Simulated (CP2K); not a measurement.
**C2HF2Ge (SMILES C#[C][Ge]([F])[F]) at UPBE/DZVP-MOLOPT-SR-GTH (core potential)**

Aim: the vertical doublet–quartet gap of C2HF2Ge at UPBE/DZVP-MOLOPT-SR-GTH (core potential), from 2 runs. 

The calculation is run with CP2K 2026.2.

1 further run of the same task is left out (set aside as unsound or not needed).

## 1. The system as given

The species is C2HF2Ge (6 atoms), meant as a doublet with charge 0. SMILES: `C#[C][Ge]([F])[F]`. The coordinates come from a PBE0-D4/def2-TZVP relaxation.

Bond lengths: C1–C2 1.206 Å, C2–Ge3 1.892 Å, Ge3–F4 1.728 Å, Ge3–F5 1.728 Å, C1–H6 1.067 Å. Angles: C1–C2–Ge3 171.1°, C2–Ge3–F4 108.5°, C2–Ge3–F5 108.5°, F4–Ge3–F5 104.7°, C2–C1–H6 178.2°.

## 2. The energy at UPBE/DZVP-MOLOPT-SR-GTH (core potential)

The input, gas.inp:

```
&GLOBAL
   PROJECT gas
   RUN_TYPE ENERGY
   PRINT_LEVEL MEDIUM
&END

&FORCE_EVAL
   METHOD Quickstep
   &DFT
      BASIS_SET_FILE_NAME BASIS_MOLOPT
      POTENTIAL_FILE_NAME GTH_POTENTIALS
      MULTIPLICITY 2
      LSD T
      ! Quickstep
      &QS
         METHOD GPW
         EPS_DEFAULT 1.0E-10
      &END
      ! real-space grids
      &MGRID
         CUTOFF 400
         REL_CUTOFF 50
         NGRIDS 4
      &END
      ! cluster boundary conditions
      &POISSON
         PERIODIC NONE
         POISSON_SOLVER MULTIPOLE
      &END
      &SCF
         SCF_GUESS ATOMIC
         EPS_SCF 1.0E-05
         MAX_SCF 40
         &OT
            MINIMIZER DIIS
            PRECONDITIONER FULL_ALL
         &END
         &OUTER_SCF
            EPS_SCF 1.0E-05
            MAX_SCF 2
         &END
      &END
      &XC
         &XC_FUNCTIONAL PBE
         &END
      &END
      ! extra output
      &PRINT
         &MOMENTS
            PERIODIC F
            REFERENCE COM
            MAX_MOMENT 1
         &END
         &MO_CUBES
            NLUMO 2
            NHOMO -1
            WRITE_CUBE F
         &END
         &HIRSHFELD OFF
         &END
      &END
   &END
   &SUBSYS
      ! vacuum box
      &CELL
         ABC 8.4 9.6 11.8
         PERIODIC NONE
      &END
      &COORD
         SCALED T
         C    0.42657738   0.60977604   0.61724576
         C    0.43356548   0.57704687   0.51872034
         Ge   0.41473214   0.54122396   0.36165254
         F    0.41627976   0.36300521   0.34114407
         F    0.58526786   0.59995312   0.29511864
         H    0.42382738   0.63699479   0.70488136
      &END
      &KIND C
         BASIS_SET DZVP-MOLOPT-SR-GTH-q4
         POTENTIAL GTH-PBE-q4
      &END
      &KIND Ge
         BASIS_SET DZVP-MOLOPT-SR-GTH-q4
         POTENTIAL GTH-PBE-q4
      &END
      &KIND F
         BASIS_SET DZVP-MOLOPT-SR-GTH-q7
         POTENTIAL GTH-PBE-q7
      &END
      &KIND H
         BASIS_SET DZVP-MOLOPT-SR-GTH-q1
         POTENTIAL GTH-PBE-q1
      &END
   &END
&END
```

Started as:

```console
$ OMP_NUM_THREADS=1 cp2k.psmp -i gas.inp > gas.out 2>&1
```

Output, cut to the lines that bear on the results:

```text
CP2K| version string:                                       CP2K version 2026.2
[...]
 GLOBAL| Method name                                                        CP2K
[...]
 GLOBAL| Run type                                                         ENERGY
[...]
 DFT| Spin unrestricted (spin-polarized) Kohn-Sham calculation               UKS
 DFT| Multiplicity                                                             2
[...]
 DFT| Charge                                                                   0
[...]
 FUNCTIONAL| PBE:
 QS| Method:                                                                 GPW
[...]
 QS| Density cutoff [a.u.]:                                                200.0
[...]
 QS| Relative density cutoff [a.u.]:                                        25.0
[...]
                             - Atoms:                                          6
[...]
                             - Spherical basis functions:                     70
[...]
 Number of electrons:                                                         14
[...]
     1 OT DIIS     0.15E+00    1.8     0.12934768       -61.5902417372 -6.16E+01
[...]
    30 OT DIIS     0.15E+00    1.9     0.00000986       -64.2908835913 -7.08E-08
  *** SCF run converged in    30 steps ***
[...]
  Overlap energy of the core charge distribution:               0.00001459028243
  Self energy of the core charge distribution:               -165.06371945783300
  Core Hamiltonian energy:                                     46.90922221526720
  Hartree energy:                                              68.10160841443110
  Exchange-correlation energy:                                -14.23800935345832
  Total energy:                                               -64.29088359131060
[...]
                     Mulliken Population Analysis
 #  Atom  Element  Kind  Atomic population (alpha,beta) Net charge  Spin moment
       1     C        1         1.989814     1.937958     0.072228     0.051856
       2     C        1         2.106819     2.002954    -0.109772     0.103865
       3     Ge       2         1.950113     1.240580     0.809307     0.709534
       4     F        3         3.735063     3.668512    -0.403574     0.066551
       5     F        3         3.735147     3.668554    -0.403701     0.066593
       6     H        4         0.483044     0.481443     0.035513     0.001601
 # Total charge and spin       14.000000    13.000000     0.000000     1.000000
[...]
  Dipole moment [Debye]
    X= -0.1698863E+01 Y=  0.1589112E+01 Z=  0.2164056E+01  Total=      3.1771928
[...]
 HOMO - LUMO gap [eV] :    3.044294
 ENERGY| Total FORCE_EVAL ( QS ) energy [hartree]            -64.290883591310603
[...]
```

It took 62 s on 1 thread of Arm Neoverse V1, shared host; peak memory 0.97 GiB.

## 3. The quartet, same level

The input, molecule.inp:

```
&GLOBAL
  PROJECT molecule
  RUN_TYPE ENERGY
  PRINT_LEVEL MEDIUM
&END GLOBAL

&FORCE_EVAL
  METHOD Quickstep
  &DFT
    BASIS_SET_FILE_NAME BASIS_MOLOPT
    POTENTIAL_FILE_NAME GTH_POTENTIALS
    CHARGE 0
    MULTIPLICITY 4
    UKS T
    &QS
      METHOD GPW
      EPS_DEFAULT 1.0E-10
    &END QS
    &MGRID
      CUTOFF 400
      REL_CUTOFF 50
      NGRIDS 4
    &END MGRID
    &POISSON
      PERIODIC NONE
      POISSON_SOLVER MULTIPOLE
    &END POISSON
    &SCF
      SCF_GUESS ATOMIC
      EPS_SCF 1.0E-05
      MAX_SCF 40
      &OT ON
        MINIMIZER DIIS
        PRECONDITIONER FULL_ALL
      &END OT
      &OUTER_SCF
        EPS_SCF 1.0E-05
        MAX_SCF 2
      &END OUTER_SCF
    &END SCF
    &XC
      &XC_FUNCTIONAL PBE
      &END XC_FUNCTIONAL
    &END XC
    &PRINT
      &MOMENTS
        PERIODIC F
        REFERENCE COM
        MAX_MOMENT 1
      &END MOMENTS
      &MO_CUBES
        NLUMO 2
        NHOMO -1
        WRITE_CUBE F
      &END MO_CUBES
      &HIRSHFELD OFF
      &END HIRSHFELD
    &END PRINT
  &END DFT
  &SUBSYS
    &CELL
      ABC [angstrom] 8.4 9.6 11.8
      PERIODIC NONE
    &END CELL
    &COORD
      C     -0.190100     0.518400     1.692900
      C     -0.131400     0.204200     0.530300
      Ge    -0.289600    -0.139700    -1.323100
      F     -0.276600    -1.850600    -1.565100
      F      1.142900     0.424100    -2.108200
      H     -0.213200     0.779700     2.727000
    &END COORD
    &TOPOLOGY
      &CENTER_COORDINATES
      &END CENTER_COORDINATES
    &END TOPOLOGY
    &KIND C
      BASIS_SET DZVP-MOLOPT-SR-GTH-q4
      POTENTIAL GTH-PBE-q4
    &END KIND
    &KIND Ge
      BASIS_SET DZVP-MOLOPT-SR-GTH-q4
      POTENTIAL GTH-PBE-q4
    &END KIND
    &KIND F
      BASIS_SET DZVP-MOLOPT-SR-GTH-q7
      POTENTIAL GTH-PBE-q7
    &END KIND
    &KIND H
      BASIS_SET DZVP-MOLOPT-SR-GTH-q1
      POTENTIAL GTH-PBE-q1
    &END KIND
  &END SUBSYS
&END FORCE_EVAL
```

Started as:

```console
$ OMP_NUM_THREADS=1 cp2k.psmp -i molecule.inp -o molecule.out
```

Output, cut to the lines that bear on the results:

```text
CP2K| version string:                                       CP2K version 2026.2
[...]
 GLOBAL| Method name                                                        CP2K
[...]
 GLOBAL| Run type                                                         ENERGY
[...]
 DFT| Spin unrestricted (spin-polarized) Kohn-Sham calculation               UKS
 DFT| Multiplicity                                                             4
[...]
 DFT| Charge                                                                   0
[...]
 FUNCTIONAL| PBE:
 QS| Method:                                                                 GPW
[...]
 QS| Density cutoff [a.u.]:                                                200.0
[...]
 QS| Relative density cutoff [a.u.]:                                        25.0
[...]
                             - Atoms:                                          6
[...]
                             - Spherical basis functions:                     70
[...]
 Number of electrons:                                                         15
[...]
     1 OT DIIS     0.15E+00    1.8     0.14601639       -61.4919973877 -6.15E+01
[...]
     4 OT DIIS     0.15E+00    2.0     0.00000304       -64.1072905681 -7.57E-08
  *** SCF run converged in     4 steps ***
[...]
  Overlap energy of the core charge distribution:               0.00001459027483
  Self energy of the core charge distribution:               -165.06371945783300
  Core Hamiltonian energy:                                     47.19833429985978
  Hartree energy:                                              68.04462307465910
  Exchange-correlation energy:                                -14.28654307506625
  Total energy:                                               -64.10729056810553
[...]
  Dipole moment [Debye]
    X= -0.1597836E+01 Y=  0.1712375E+01 Z=  0.2943817E+01  Total=      3.7618299
[...]
 HOMO - LUMO gap [eV] :    1.471299
 ENERGY| Total FORCE_EVAL ( QS ) energy [hartree]            -64.107290568105526
[...]
```

Run time: 2.7 min. Hardware: 1 thread of Arm Neoverse V1, shared host; peak memory 0.98 GiB.

## 4. Outcome

At UPBE/DZVP-MOLOPT-SR-GTH (core potential):

```
                                        quantity         value
                           doublet: total energy  -64.29088 Eh
                          doublet: dipole moment        3.18 D
     doublet: HOMO energy (highest over α and β)      -6.39 eV
      doublet: LUMO energy (lowest over α and β)      -4.70 eV
                                   doublet: ⟨S²⟩         0.752
                           quartet: total energy  -64.10729 Eh
                          quartet: dipole moment        3.76 D
     quartet: HOMO energy (highest over α and β)      -3.01 eV
                                   quartet: ⟨S²⟩         3.757
vertical energy of the quartet above the doublet      4.996 eV
```

What this shows: At this shape the quartet lies 5.00 eV (482 kJ/mol) above the doublet.
